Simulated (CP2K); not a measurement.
**BHSCl2 (SMILES SB(Cl)Cl) at HF-D4/DZVP-MOLOPT-PBE0-GTH (core potential, admm exchange DEFAULT, admm type ADMMP, ngrids 4)**

What is the energy change on altering one bond length of BHSCl2 at HF-D4/DZVP-MOLOPT-PBE0-GTH (core potential, admm exchange DEFAULT, admm type ADMMP, ngrids 4)? 

The results are computed with CP2K 2026.2.

5 further runs of the same task are left out: 5 set aside as unsound or not needed.

### 1 The molecule

The species is BHSCl2 (5 atoms), meant as a singlet with charge 0. SMILES: `SB(Cl)Cl`. The coordinates come from a GFN2-xTB relaxation.

Bond lengths: S1–B2 1.801 Å, B2–Cl3 1.724 Å, B2–Cl4 1.733 Å, S1–H5 1.329 Å. Angles: S1–B2–Cl3 119.2°, S1–B2–Cl4 121.3°, Cl3–B2–Cl4 119.5°, B2–S1–H5 97.7°.

### 2 The energy at HF-D4/DZVP-MOLOPT-PBE0-GTH (core potential, admm exchange DEFAULT, admm type ADMMP, ngrids 4)

Contents of molecule.xyz:

```xyz
5

S     -0.070260     1.403170     0.187610
B      0.236280    -0.372020     0.197750
Cl     1.352640    -1.026640     1.336370
Cl    -0.567120    -1.429900    -0.915130
H     -0.951540     1.425380    -0.806610
```

Contents of job.inp:

```
&GLOBAL
    PROJECT_NAME job
    RUN_TYPE ENERGY
    PRINT_LEVEL MEDIUM
&END GLOBAL
&FORCE_EVAL
    METHOD Quickstep
    &DFT
        BASIS_SET_FILE_NAME BASIS_MOLOPT_UZH
        BASIS_SET_FILE_NAME BASIS_ADMM
        POTENTIAL_FILE_NAME POTENTIAL_UZH
        &QS
            METHOD GAPW
            EPS_DEFAULT 1.0E-10
        &END QS
        &MGRID
            CUTOFF 320
            REL_CUTOFF 50
            NGRIDS 4
        &END MGRID
        &POISSON
            PERIODIC NONE
            POISSON_SOLVER MULTIPOLE
        &END POISSON
        &SCF
            SCF_GUESS ATOMIC
            EPS_SCF 1.0E-07
            MAX_SCF 100
            ADDED_MOS 5
            &DIAGONALIZATION
                ALGORITHM STANDARD
            &END DIAGONALIZATION
            &MIXING
                METHOD DIRECT_P_MIXING
                ALPHA 0.4
            &END MIXING
        &END SCF
        &XC
            &XC_FUNCTIONAL NONE
            &END XC_FUNCTIONAL
            &HF
                FRACTION 1
                &SCREENING
                    EPS_SCHWARZ 1.0E-09
                &END SCREENING
                &MEMORY
                    MAX_MEMORY 1050
                &END MEMORY
            &END HF
            &VDW_POTENTIAL
                POTENTIAL_TYPE PAIR_POTENTIAL
                &PAIR_POTENTIAL
                    TYPE DFTD4
                    REFERENCE_FUNCTIONAL HF
                &END PAIR_POTENTIAL
            &END VDW_POTENTIAL
        &END XC
        &AUXILIARY_DENSITY_MATRIX_METHOD
            ADMM_TYPE ADMMP
            EXCH_CORRECTION_FUNC DEFAULT
        &END AUXILIARY_DENSITY_MATRIX_METHOD
        &PRINT
            &MOMENTS
                PERIODIC F
                REFERENCE COM
                MAX_MOMENT 1
            &END MOMENTS
            &MO ON
                ENERGIES T
                OCCUPATION_NUMBERS T
                NDIGITS 6
                &EACH
                    QS_SCF 0
                &END EACH
                ADD_LAST NUMERIC
            &END MO
            &HIRSHFELD OFF
            &END HIRSHFELD
        &END PRINT
    &END DFT
    &SUBSYS
        &CELL
            ABC 9.3 9.9 9.3
            PERIODIC NONE
        &END CELL
        &TOPOLOGY
            COORD_FILE_NAME molecule.xyz
            COORD_FILE_FORMAT XYZ
            &CENTER_COORDINATES
            &END CENTER_COORDINATES
        &END TOPOLOGY
        &KIND S
            BASIS_SET ORB DZVP-MOLOPT-PBE0-GTH-q6
            BASIS_SET AUX_FIT pFIT3
            POTENTIAL GTH-PBE0-q6
        &END KIND
        &KIND B
            BASIS_SET ORB DZVP-MOLOPT-PBE0-GTH-q3
            BASIS_SET AUX_FIT pFIT3
            POTENTIAL GTH-PBE0-q3
        &END KIND
        &KIND Cl
            BASIS_SET ORB DZVP-MOLOPT-PBE0-GTH-q7
            BASIS_SET AUX_FIT pFIT3
            POTENTIAL GTH-PBE0-q7
        &END KIND
        &KIND H
            BASIS_SET ORB DZVP-MOLOPT-PBE0-GTH-q1
            BASIS_SET AUX_FIT pFIT3
            POTENTIAL GTH-PBE0-q1
        &END KIND
    &END SUBSYS
&END FORCE_EVAL
```

The run is started by

```
OMP_NUM_THREADS=1 cp2k.psmp -i job.inp -o job.out
```

Output:

```text
CP2K| version string:                                       CP2K version 2026.2
[...]
 GLOBAL| Method name                                                        CP2K
[...]
 GLOBAL| Run type                                                         ENERGY
[...]
 DFT| Spin restricted Kohn-Sham (RKS) calculation                            RKS
 DFT| Multiplicity                                                             1
[...]
 DFT| Charge                                                                   0
[...]
 QS| Method:                                                                GAPW
[...]
 QS| Density cutoff [a.u.]:                                                160.0
[...]
 QS| Relative density cutoff [a.u.]:                                        25.0
[...]
                             - Atoms:                                          5
[...]
                             - Spherical basis functions:                     57
[...]
 Number of electrons:                                                         24
[...]
     1 P_Mix/Diag. 0.40E+00    2.4     1.35844188       -41.2853113730 -4.13E+01
[...]
    19 DIIS/Diag.  0.12E-06    1.5     0.00000010       -42.9390370197 -7.53E-13
  *** SCF run converged in    19 steps ***
[...]
  Overlap energy of the core charge distribution:               0.00000041838266
  Self energy of the core charge distribution:                -98.61574186142720
  Core Hamiltonian energy:                                     23.18629313843430
  Hartree energy:                                              41.06734401688665
  Exchange-correlation energy:                                  0.09089546550910
  Hartree-Fock Exchange energy:                                -8.71016059857944
  Dispersion energy:                                           -0.02030967632203
[...]
                     Mulliken Population Analysis
 #  Atom  Element  Kind  Atomic population                           Net charge
       1     S        1          6.053282                             -0.053282
       2     B        2          2.626243                              0.373757
       3     Cl       3          7.173509                             -0.173509
       4     Cl       3          7.184791                             -0.184791
       5     H        4          0.962174                              0.037826
 # Total charge                             24.000000                 -0.000000
[...]
  Dipole moment [Debye]
    X= -0.7391864E+00 Y=  0.6721525E+00 Z= -0.7089869E+00  Total=      1.2250910
 ENERGY| Total FORCE_EVAL ( QS ) energy [hartree]            -42.939037019659700
[...]
```

Wall time 33 s (1 thread of Arm Neoverse V1, shared host); peak memory 0.71 GiB.

### 3 The distorted shape at the same level

Contents of molecule.xyz:

```xyz
5

S     -0.181895     1.468631     0.073749
B      0.124645    -0.306559     0.083889
Cl     1.352640    -1.026640     1.336370
Cl    -0.678755    -1.364439    -1.028991
H     -1.063175     1.490841    -0.920471
```

Contents of qs.inp:

```
&FORCE_EVAL
 METHOD QUICKSTEP
 &DFT
  BASIS_SET_FILE_NAME BASIS_MOLOPT_UZH
  BASIS_SET_FILE_NAME BASIS_ADMM
  POTENTIAL_FILE_NAME POTENTIAL_UZH
  &QS
   METHOD GAPW
   EPS_DEFAULT 1.0E-10
  &END QS
  # real-space grids
  &MGRID
   CUTOFF 320
   REL_CUTOFF 50
   NGRIDS 4
  &END MGRID
  &POISSON
   PERIODIC NONE
   POISSON_SOLVER MULTIPOLE
  &END POISSON
  &SCF
   SCF_GUESS ATOMIC
   EPS_SCF 1.0E-07
   MAX_SCF 100
   ADDED_MOS 5
   &DIAGONALIZATION
    ALGORITHM STANDARD
   &END DIAGONALIZATION
   &MIXING
    METHOD DIRECT_P_MIXING
    ALPHA 0.4
   &END MIXING
  &END SCF
  &XC
   &XC_FUNCTIONAL NONE
   &END XC_FUNCTIONAL
   &HF
    FRACTION 1
    &SCREENING
     EPS_SCHWARZ 1.0E-09
    &END SCREENING
    &MEMORY
     MAX_MEMORY 1050
    &END MEMORY
   &END HF
   &VDW_POTENTIAL
    POTENTIAL_TYPE PAIR_POTENTIAL
    &PAIR_POTENTIAL
     TYPE DFTD4
     REFERENCE_FUNCTIONAL HF
    &END PAIR_POTENTIAL
   &END VDW_POTENTIAL
  &END XC
  &AUXILIARY_DENSITY_MATRIX_METHOD
   ADMM_TYPE ADMMP
   EXCH_CORRECTION_FUNC DEFAULT
  &END AUXILIARY_DENSITY_MATRIX_METHOD
  # extra output
  &PRINT
   &MOMENTS
    PERIODIC F
    REFERENCE COM
    MAX_MOMENT 1
   &END MOMENTS
   &MO ON
    ENERGIES T
    OCCUPATION_NUMBERS T
    NDIGITS 6
    &EACH
     QS_SCF 0
    &END EACH
    ADD_LAST NUMERIC
   &END MO
   &HIRSHFELD OFF
   &END HIRSHFELD
  &END PRINT
 &END DFT
 # atoms, cell and kinds
 &SUBSYS
  # vacuum box
  &CELL
   ABC 9.4 9.9 9.4
   PERIODIC NONE
  &END CELL
  &TOPOLOGY
   COORD_FILE_NAME molecule.xyz
   COORD_FILE_FORMAT XYZ
   &CENTER_COORDINATES
   &END CENTER_COORDINATES
  &END TOPOLOGY
  &KIND S
   BASIS_SET ORB DZVP-MOLOPT-PBE0-GTH-q6
   BASIS_SET AUX_FIT pFIT3
   POTENTIAL GTH-PBE0-q6
  &END KIND
  &KIND B
   BASIS_SET ORB DZVP-MOLOPT-PBE0-GTH-q3
   BASIS_SET AUX_FIT pFIT3
   POTENTIAL GTH-PBE0-q3
  &END KIND
  &KIND Cl
   BASIS_SET ORB DZVP-MOLOPT-PBE0-GTH-q7
   BASIS_SET AUX_FIT pFIT3
   POTENTIAL GTH-PBE0-q7
  &END KIND
  &KIND H
   BASIS_SET ORB DZVP-MOLOPT-PBE0-GTH-q1
   BASIS_SET AUX_FIT pFIT3
   POTENTIAL GTH-PBE0-q1
  &END KIND
 &END SUBSYS
&END FORCE_EVAL
&GLOBAL
 PROJECT qs
 RUN_TYPE ENERGY
 PRINT_LEVEL MEDIUM
&END GLOBAL
```

The run is started by

```
OMP_NUM_THREADS=1 cp2k.psmp -i qs.inp -o qs.out
```

Output:

```text
CP2K| version string:                                       CP2K version 2026.2
[...]
 GLOBAL| Method name                                                        CP2K
[...]
 GLOBAL| Run type                                                         ENERGY
[...]
 DFT| Spin restricted Kohn-Sham (RKS) calculation                            RKS
 DFT| Multiplicity                                                             1
[...]
 DFT| Charge                                                                   0
[...]
 QS| Method:                                                                GAPW
[...]
 QS| Density cutoff [a.u.]:                                                160.0
[...]
 QS| Relative density cutoff [a.u.]:                                        25.0
[...]
                             - Atoms:                                          5
[...]
                             - Spherical basis functions:                     57
[...]
 Number of electrons:                                                         24
[...]
     1 P_Mix/Diag. 0.40E+00    2.5     1.29923768       -41.3401983248 -4.13E+01
[...]
    20 DIIS/Diag.  0.67E-07    1.9     0.00000005       -42.9309631890  2.84E-14
  *** SCF run converged in    20 steps ***
[...]
  Overlap energy of the core charge distribution:               0.00000032257106
  Self energy of the core charge distribution:                -98.61574186142720
  Core Hamiltonian energy:                                     23.00246027486792
  Hartree energy:                                              41.20335135975542
  Exchange-correlation energy:                                  0.08838879930711
  Hartree-Fock Exchange energy:                                -8.65391815668535
  Dispersion energy:                                           -0.01950514195931
[...]
                     Mulliken Population Analysis
 #  Atom  Element  Kind  Atomic population                           Net charge
       1     S        1          6.027619                             -0.027619
       2     B        2          2.597157                              0.402843
       3     Cl       3          7.252933                             -0.252933
       4     Cl       3          7.162132                             -0.162132
       5     H        4          0.960158                              0.039842
 # Total charge                             24.000000                  0.000000
[...]
  Dipole moment [Debye]
    X= -0.1370317E+01 Y=  0.1063844E+01 Z= -0.1349746E+01  Total=      2.1980323
 ENERGY| Total FORCE_EVAL ( QS ) energy [hartree]            -42.930963189045720
[...]
```

Run time: 39 s. Hardware: 1 thread of Arm Neoverse V1, shared host; peak memory 0.71 GiB.

### 4 Summary of results

At HF-D4/DZVP-MOLOPT-PBE0-GTH (core potential, admm exchange DEFAULT, admm type ADMMP, ngrids 4):

| quantity | value |
| --- | --- |
| first shape: total energy | -42.93904 Eh |
| first shape: dipole moment | 1.23 D |
| first shape: HOMO energy | -11.12 eV |
| first shape: LUMO energy | 2.47 eV |
| first shape: HOMO–LUMO gap | 13.59 eV |
| first shape: dispersion energy | -53.32 kJ/mol |
| distorted shape: total energy | -42.93096 Eh |
| distorted shape: dipole moment | 2.20 D |
| distorted shape: HOMO energy | -11.34 eV |
| distorted shape: LUMO energy | 2.14 eV |
| distorted shape: HOMO–LUMO gap | 13.48 eV |
| distorted shape: dispersion energy | -51.21 kJ/mol |
| energy change with the B2–Cl3 bond stretched from 1.724 to 1.896 Å | 0.220 eV |

**Reading.** With the B2–Cl3 bond stretched from 1.724 to 1.896 Å the energy rises by 0.22 eV (5.1 kcal/mol). The first shape isn't relaxed at this level, so the change isn't measured from a minimum.
